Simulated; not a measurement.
Working through the interaction energy of a dimer with the counterpoise correction of H₅NSi, SMILES N[SiH3]

Program: the program's Python interface.

The cells in order, each with its output:

In [1]:
```python
import dft as az
```

In [2]:
```python
FIRST = [
    ("N", (-0.0279, -1.1056, -0.1009)),
    ("Si", (0.1357, 0.6177, -0.1454)),
    ("H", (-1.1027, -1.2644, -0.07)),
    ("H", (0.4118, -1.4208, 0.7342)),
    ("H", (-0.5404, 1.1334, -1.3648)),
    ("H", (-0.4954, 1.148, 1.086)),
    ("H", (1.6186, 0.8916, -0.1393)),
]
SECOND = [
    ("N", (4.9545, 0.9127, 1.9245)),
    ("Si", (4.6271, -0.0826, 0.5459)),
    ("H", (5.8693, 0.4945, 2.3363)),
    ("H", (4.1896, 0.806, 2.5519)),
    ("H", (5.766, 0.022, -0.4038)),
    ("H", (4.4618, -1.4703, 1.0387)),
    ("H", (3.3331, 0.4296, -0.0348)),
]

def energy(atoms, ghosts=()):
    molecule = az.Crystal.molecule()
    for symbol, xyz in atoms:
        molecule = molecule.atom(symbol, xyz)
    calc = (
        molecule.calculation()
        .basis(gaussian="cc-pVDZ")
        .functional("PBE0", dispersion="d4")
    )
    deck = calc.input()
    if ghosts:
        deck = deck.set(az.key.basis.gaussian.ghost_atoms, [{"symbol": s, "position_ang": list(xyz)} for s, xyz in ghosts])
    return az.Session.from_dict(deck).plan().execute().report["free_energy_ev"]
```

In [3]:
```python
both = energy(FIRST + SECOND)
alone = energy(FIRST) + energy(SECOND)
ghosted = energy(FIRST, SECOND) + energy(SECOND, FIRST)
print(f"dimer {both:.6f} eV")
print(f"interaction, uncorrected   {96.485332 * (both - alone):8.3f} kJ/mol")
print(f"interaction, counterpoise  {96.485332 * (both - ghosted):8.3f} kJ/mol")
print(f"basis-set superposition    {96.485332 * (alone - ghosted):8.3f} kJ/mol")
```
```text
dimer -18887.711810 eV
interaction, uncorrected      5.703 kJ/mol
interaction, counterpoise     6.295 kJ/mol
basis-set superposition       0.592 kJ/mol
```

Uncorrected it is 5.703 kJ/mol, with the counterpoise correction 6.295 kJ/mol; the difference, 0.592 kJ/mol, is the superposition error. In this basis both values are repulsive.

Reading the output:
- Total energies depend on the basis set; only differences at equal settings carry meaning.
- The dimer is a generated trial pose of unrelaxed monomers, not a minimum, so the figure is no binding energy, and the basis set is small.
- Run time: 9.1 s on 1 thread of Arm Neoverse V2, with other jobs on the host, peak memory 0.28 GiB.
